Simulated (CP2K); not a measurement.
# AM1 run of [CH3AlBrF2]− (SMILES F[CH](F)[AlH2-][Br])

Aim: the energy change on altering one bond length of [CH3AlBrF2]− at AM1, from 2 runs. 

The calculation is run with CP2K 2026.2.

4 further runs of the same task are left out: 2 that didn't finish, 2 set aside as unsound or not needed.

## 1. The system as given

[CH3AlBrF2]− has 8 atoms, charge -1, and is taken as a singlet. As SMILES, `F[CH](F)[AlH2-][Br]`. The shape comes from GFN2-xTB, which is rough for such elements, and wasn't checked as a minimum. This is one conformer, not always the lowest.

Bond lengths: F1–C2 1.391 Å, C2–F3 1.392 Å, C2–Al4 2.091 Å, Al4–Br5 2.285 Å, C2–H6 1.116 Å, Al4–H7 1.582 Å, Al4–H8 1.582 Å. Some angles: F1–C2–F3 103.7°, F1–C2–Al4 119.5°, F3–C2–Al4 118.7°, C2–Al4–Br5 115.9°, F1–C2–H6 103.7°, F3–C2–H6 103.7°, Al4–C2–H6 105.5°, C2–Al4–H7 103.3°, C2–Al4–H8 103.4°, Br5–Al4–H7 109.8°.

## 2. Energy and forces at AM1

qs.inp

```
&GLOBAL
   PROJECT qs
   RUN_TYPE ENERGY_FORCE
   PRINT_LEVEL MEDIUM
&END GLOBAL

&FORCE_EVAL
   METHOD Quickstep
   &DFT
      CHARGE -1
      MULTIPLICITY 1
      ! Quickstep
      &QS
         METHOD AM1
         EPS_DEFAULT 1.0E-10
         &SE
            &COULOMB
               CUTOFF [angstrom] 50
               RC_RANGE [angstrom] 0
            &END COULOMB
            &EXCHANGE
               CUTOFF [angstrom] 50
               RC_RANGE [angstrom] 0
            &END EXCHANGE
         &END SE
      &END QS
      ! cluster boundary conditions
      &POISSON
         PERIODIC NONE
         POISSON_SOLVER ANALYTIC
      &END POISSON
      ! self-consistent field
      &SCF
         SCF_GUESS ATOMIC
         EPS_SCF 1.0E-06
         MAX_SCF 100
         &DIAGONALIZATION
            ALGORITHM STANDARD
         &END DIAGONALIZATION
         &MIXING
            METHOD DIRECT_P_MIXING
            ALPHA 0.4
         &END MIXING
      &END SCF
      ! extra output
      &PRINT
         &MOMENTS
            PERIODIC F
            REFERENCE COM
            MAX_MOMENT 1
         &END MOMENTS
         &MO ON
            ENERGIES T
            OCCUPATION_NUMBERS T
            NDIGITS 6
            &EACH
               QS_SCF 0
            &END EACH
            ADD_LAST NUMERIC
         &END MO
         &HIRSHFELD OFF
         &END HIRSHFELD
      &END PRINT
   &END DFT
   ! atoms, cell and kinds
   &SUBSYS
      ! box in angstrom
      &CELL
         ABC [angstrom] 10.6 11.1 12.4
         PERIODIC NONE
      &END CELL
      &COORD
         UNIT bohr
         F     -2.3460572     2.8795458     1.4294266
         C     -0.3662100     1.1568525     1.5873133
         F      1.6346698     2.5888303     2.5184947
         Al     0.3045483    -1.3141533    -1.4226425
         Br     1.4505349     0.5256840    -5.1576295
         H     -0.9000955    -0.0716395     3.2159359
         H      2.5310047    -3.0372623    -0.4178184
         H     -2.3084138    -2.7278764    -1.7530611
      &END COORD
      &TOPOLOGY
         &CENTER_COORDINATES
         &END CENTER_COORDINATES
      &END TOPOLOGY
   &END SUBSYS
   &PRINT
      &FORCES ON
      &END FORCES
   &END PRINT
&END FORCE_EVAL
```

Launch:

```console
$ OMP_NUM_THREADS=1 cp2k.psmp qs.inp > qs.out
```

The program printed, shortened:

```text
CP2K| version string:                                       CP2K version 2026.2
[...]
 GLOBAL| Method name                                                        CP2K
[...]
 GLOBAL| Run type                                                   ENERGY_FORCE
[...]
                             - Atoms:                                          8
[...]
                             - Spherical basis functions:                     23
[...]
 Number of electrons:                                                         32
[...]
     1 P_Mix/Diag. 0.40E+00    0.0     0.66358767       -52.4108468629 -5.24E+01
[...]
    19 DIIS/Diag.  0.16E-06    0.0     0.00000026       -56.8623713354 -1.87E-12
  *** SCF run converged in    19 steps ***
  Core-core repulsion energy [eV]:                           2010.91252246955446
  Core Hamiltonian energy [eV]:                             -2582.67341569909604
  Two-electron integral energy [eV]:                        -1951.08584034330556
  Electronic energy [eV]:                                   -3558.21633587074894
  Total energy [eV]:                                        -1547.30381340119425
  Atomic reference energy [eV]:                              1538.75468948329149
  Heat of formation [kcal/mol]:                              -197.14749664958495
[...]
 SE_DIPOLE| Moment [Debye]         -0.46634523      -1.16741047       1.44869920
 SE_DIPOLE| Derivative [a.u.]       0.00000000       0.00000000       0.00000000
 ENERGY| Total FORCE_EVAL ( QS ) energy [hartree]            -56.862371335384843
 FORCES| Atomic forces [hartree/bohr]
 FORCES|   Atom     x               y               z               |f|
 FORCES|      1  1.85107703E-02 -4.32205363E-03 -6.71748969E-03   2.01606903E-02
 FORCES|      2  3.06628879E-04  1.31072646E-02  6.19569588E-03   1.45010708E-02
 FORCES|      3 -1.35307853E-02 -2.08601875E-03 -1.52763096E-02   2.05133922E-02
 FORCES|      4 -9.70604745E-03 -2.63439036E-02  2.82232921E-02   3.98090798E-02
 FORCES|      5  2.61827295E-03  5.56325605E-03 -8.18379522E-03   1.02361944E-02
 FORCES|      6 -2.18743872E-03 -1.75535275E-02  2.95057061E-03   1.79336857E-02
 FORCES|      7 -2.41701961E-02  1.75154308E-02 -1.08104377E-02   3.17467204E-02
 FORCES|      8  2.81587954E-02  1.41195520E-02  3.61847355E-03   3.17076151E-02
 FORCES| Sum    -6.93889390E-16 -2.63677968E-16 -6.34908792E-16
 FORCES| Total atomic force                                       9.76789502E-16
[...]
```

Run time: 0.24 s. Hardware: 1 thread of Arm Neoverse V2, shared host.

## 3. The distorted shape at the same level

molecule.inp

```
&FORCE_EVAL
  METHOD Quickstep
  &DFT
    CHARGE -1
    MULTIPLICITY 1
    ! Quickstep
    &QS
      METHOD AM1
      EPS_DEFAULT 1.0E-10
      &SE
        &COULOMB
          CUTOFF [angstrom] 50
          RC_RANGE [angstrom] 0
        &END COULOMB
        &EXCHANGE
          CUTOFF [angstrom] 50
          RC_RANGE [angstrom] 0
        &END EXCHANGE
      &END SE
    &END QS
    ! no periodic images
    &POISSON
      PERIODIC NONE
      POISSON_SOLVER ANALYTIC
    &END POISSON
    &SCF
      SCF_GUESS ATOMIC
      EPS_SCF 1.0E-06
      MAX_SCF 100
      &DIAGONALIZATION
        ALGORITHM STANDARD
      &END DIAGONALIZATION
      &MIXING
        METHOD DIRECT_P_MIXING
        ALPHA 0.4
      &END MIXING
    &END SCF
    ! extra output
    &PRINT
      &MOMENTS
        PERIODIC F
        REFERENCE COM
        MAX_MOMENT 1
      &END MOMENTS
      &MO ON
        ENERGIES T
        OCCUPATION_NUMBERS T
        NDIGITS 6
        &EACH
          QS_SCF 0
        &END EACH
        ADD_LAST NUMERIC
      &END MO
      &HIRSHFELD OFF
      &END HIRSHFELD
    &END PRINT
  &END DFT
  &SUBSYS
    &CELL
      ABC [angstrom] 11 11.2 12.4
      PERIODIC NONE
    &END CELL
    &COORD
      UNIT bohr
      F     -1.4314505     3.3743876     1.5450817
      C      0.5483966     1.6516943     1.7029683
      F      2.5492764     3.0836721     2.6341497
      Al     1.2191549    -0.8193115    -1.3069875
      Br     2.3651415     1.0205258    -5.0419745
      H      0.0145112     0.4232023     3.3315909
      H      3.4456113    -2.5424205    -0.3021634
      H     -2.3084138    -2.7278764    -1.7530611
    &END COORD
    &TOPOLOGY
      &CENTER_COORDINATES
      &END CENTER_COORDINATES
    &END TOPOLOGY
  &END SUBSYS
  ! extra output
  &PRINT
    &FORCES ON
    &END FORCES
  &END PRINT
&END FORCE_EVAL

&GLOBAL
  PROJECT_NAME molecule
  RUN_TYPE ENERGY_FORCE
  PRINT_LEVEL MEDIUM
&END GLOBAL
```

Launch:

```console
$ OMP_NUM_THREADS=1 cp2k.psmp -i molecule.inp > molecule.out 2>&1
```

The program printed, shortened:

```text
CP2K| version string:                                       CP2K version 2026.2
[...]
 GLOBAL| Method name                                                        CP2K
[...]
 GLOBAL| Run type                                                   ENERGY_FORCE
[...]
                             - Atoms:                                          8
[...]
                             - Spherical basis functions:                     23
[...]
 Number of electrons:                                                         32
[...]
     1 P_Mix/Diag. 0.40E+00    0.0     0.63956151       -52.4415193594 -5.24E+01
[...]
    18 DIIS/Diag.  0.14E-06    0.0     0.00000034       -56.7955590568 -4.02E-12
  *** SCF run converged in    18 steps ***
  Core-core repulsion energy [eV]:                           1996.01000144528166
  Core Hamiltonian energy [eV]:                             -2580.09803771164434
  Two-electron integral energy [eV]:                        -1922.79544515132920
  Electronic energy [eV]:                                   -3541.49576028730871
  Total energy [eV]:                                        -1545.48575884202728
  Atomic reference energy [eV]:                              1538.75468948329149
  Heat of formation [kcal/mol]:                              -155.22215920517530
[...]
 ENERGY| Total FORCE_EVAL ( QS ) energy [hartree]            -56.795559056790282
 FORCES| Atomic forces [hartree/bohr]
 FORCES|   Atom     x               y               z               |f|
 FORCES|      1  1.87496874E-02 -4.27690470E-03 -6.68621048E-03   2.03604544E-02
 FORCES|      2 -2.56777776E-03  1.19724865E-02  5.88966521E-03   1.35875705E-02
 FORCES|      3 -1.31004339E-02 -2.38789515E-03 -1.58643773E-02   2.07123605E-02
 FORCES|      4 -3.37773782E-02 -3.87880158E-02  2.39666189E-02   5.67434602E-02
 FORCES|      5  2.05844586E-04  3.67925318E-03 -6.44464215E-03   7.42379205E-03
 FORCES|      6 -2.10402845E-03 -1.75325814E-02  3.00721936E-03   1.79126133E-02
 FORCES|      7 -2.60865914E-02  1.62285760E-02 -1.11415745E-02   3.26804469E-02
 FORCES|      8  5.86806776E-02  3.11050814E-02  7.27330088E-03   6.68120418E-02
 FORCES| Sum     9.99200722E-16 -1.80411242E-16 -8.08381140E-16
 FORCES| Total atomic force                                       1.29785607E-15
[...]
```

Run time: 0.22 s. Hardware: 1 thread of Arm Neoverse V2, shared host.

## 4. What came out

Level: AM1.

```
                                                          quantity            value
                                         first shape: total energy     -56.86237 Eh
                                          first shape: HOMO energy         -5.18 eV
            first shape: heat of formation at this unrelaxed shape  -197.1 kcal/mol
                             first shape: largest force on an atom       2.047 eV/Å
                                     distorted shape: total energy     -56.79556 Eh
                                      distorted shape: HOMO energy         -4.78 eV
        distorted shape: heat of formation at this unrelaxed shape  -155.2 kcal/mol
                         distorted shape: largest force on an atom       3.436 eV/Å
energy change with the Al4–H8 bond stretched from 1.582 to 2.136 Å         1.818 eV
```

With the Al4–H8 bond stretched from 1.582 to 2.136 Å the energy rises by 1.82 eV (42 kcal/mol). The first shape isn't relaxed at this level, so the change isn't measured from a minimum. The largest force (first shape) is 2.05 eV/Å: the shape isn't a stationary point for this species at this level.
